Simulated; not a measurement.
# PdPt3: one candidate of a structure search

Where does this trial cell of PdPt3 go when cell and atoms are let free?

Method: DFT PBE, scalar-relativistic, plane waves, PAW.

## 1. The structure to begin with

Symmetry: Pm-3n, No. 223, cubic system. The conventional cell has a = 5.145 Å, b = 5.145 Å, c = 5.145 Å, α = 90.00°, β = 90.00°, γ = 90.00°. Pd (site symmetry m-3) is surrounded by 12 Pt at 2.88 Å. Pt (site symmetry -4m2) has 2 Pt at 2.57 Å and 4 Pd at 2.88 Å as nearest neighbours.

Coordinates:

```
Pd Pt
1.0
     5.14474    0.00000    0.00000
     0.00000    5.14474    0.00000
     0.00000    0.00000    5.14474
Pd Pt
2 6
Direct
  0.00000 0.00000 0.00000
  0.50000 0.50000 0.50000
  0.25000 0.00000 0.50000
  0.50000 0.75000 0.00000
  0.75000 0.00000 0.50000
  0.50000 0.25000 0.00000
  0.00000 0.50000 0.75000
  0.00000 0.50000 0.25000
```

The cell is invented: species swapped into a database cell of Nb3Ir (Pm-3n, No. 223), with Pt on the Nb sites and Pd on the Ir sites. Its size is a rough estimate.

## 2. A first look at the guess

input.yaml

```yaml
crystal:
  lattice:
    - [5.144736, 0.0, 0.0]
    - [0.0, 5.144736, 0.0]
    - [0.0, 0.0, 5.144736]
  atoms:
    - { symbol: Pd, position: [0.0, 0.0, 0.0] }
    - { symbol: Pd, position: [0.5, 0.5, 0.5] }
    - { symbol: Pt, position: [0.25, 0.0, 0.5] }
    - { symbol: Pt, position: [0.5, 0.75, 0.0] }
    - { symbol: Pt, position: [0.75, 0.0, 0.5] }
    - { symbol: Pt, position: [0.5, 0.25, 0.0] }
    - { symbol: Pt, position: [0.0, 0.5, 0.75] }
    - { symbol: Pt, position: [0.0, 0.5, 0.25] }
basis:
  ecutwfc: 420
kpoints:
  mp_grid: { grid: [4, 4, 4] }
hamiltonian:
  xc: pbe
scf:
  occupations: { method: gaussian, width: 0.1 }
  lower_state_search: "off"
output:
  forces: true
  stress: true
  eigenvalues: true
```

On the command line:

```sh
> dft run input.yaml --threads 1 --pin off --max-ram 2560MiB --backend cpu --events-out ev --progress --plain --runs-dir out
```

Log, cut to the lines that bear on the results:

```text
Warning: RAYON_NUM_THREADS=1 ignored (pool sized by the plan → 1); use --threads N
[...]
Pseudopotentials: kind: paw
Pseudopotential: Pd, paw, valence charge 18, recommended cutoff 420 eV (normal), Pd.paw
Pseudopotential: Pt, paw, valence charge 18, recommended cutoff 420 eV (normal), Pt.paw
Functional definition: PBE
[...]
Crystal: 8 atoms, lattice volume = 136.172 Å³
Basis set: ecut = 420 eV, 2601 PW (Γ), exchange–correlation on 72×72×72 points (8 copies of the dense FFT grid, shifted against one another)
Bands: 87, of which v1, the nominal top of the filled ones, is band 72 counted from 1 (71 counted from 0)
Symmetry: 48 space group operations
Space group: Pm-3n (ITA 223), of the structure as read, at distance tolerance 5.1e-5 Å
[...]
Entropy (-TS):   -0.089413 eV (-11.177 meV/atom)
Fermi energy:    18.914989 eV
[...]
--- Forces (eV/Å), atoms counted from 1 ---
  atom   1  Pd     0.00000000    -0.00000000    -0.00000000
  atom   2  Pd     0.00000000    -0.00000000    -0.00000000
  atom   3  Pt    -0.00000000    -0.00000000     0.00000000
  atom   4  Pt     0.00000000     0.00000000     0.00000000
  atom   5  Pt     0.00000000     0.00000000     0.00000000
  atom   6  Pt    -0.00000000    -0.00000000     0.00000000
  atom   7  Pt    -0.00000000     0.00000000     0.00000000
  atom   8  Pt    -0.00000000     0.00000000     0.00000000
[...]
--- Stress (GPa, compression-positive) ---
       -9.417606       0.000000       0.000000
        0.000000      -9.417606       0.000000
        0.000000      -0.000000      -9.417606
  P = ⅓ Tr σ = -9.4176 GPa (-94.176 kbar)
--- Band table (eV; the first three rows and the last of 10) ---
[...]
```

Wall time 5.5 s (1 thread of Intel Xeon Platinum 8259CL at 2.50GHz (Skylake/Cascade Lake), shared host); peak memory 0.47 GiB.

Read-out: pressure -9.4 GPa, largest force 0.00 eV/Å, gap on this mesh none (metal). A guess like this is first relaxed loosely on the coarse mesh.

(Continued in part 2 of 4.)
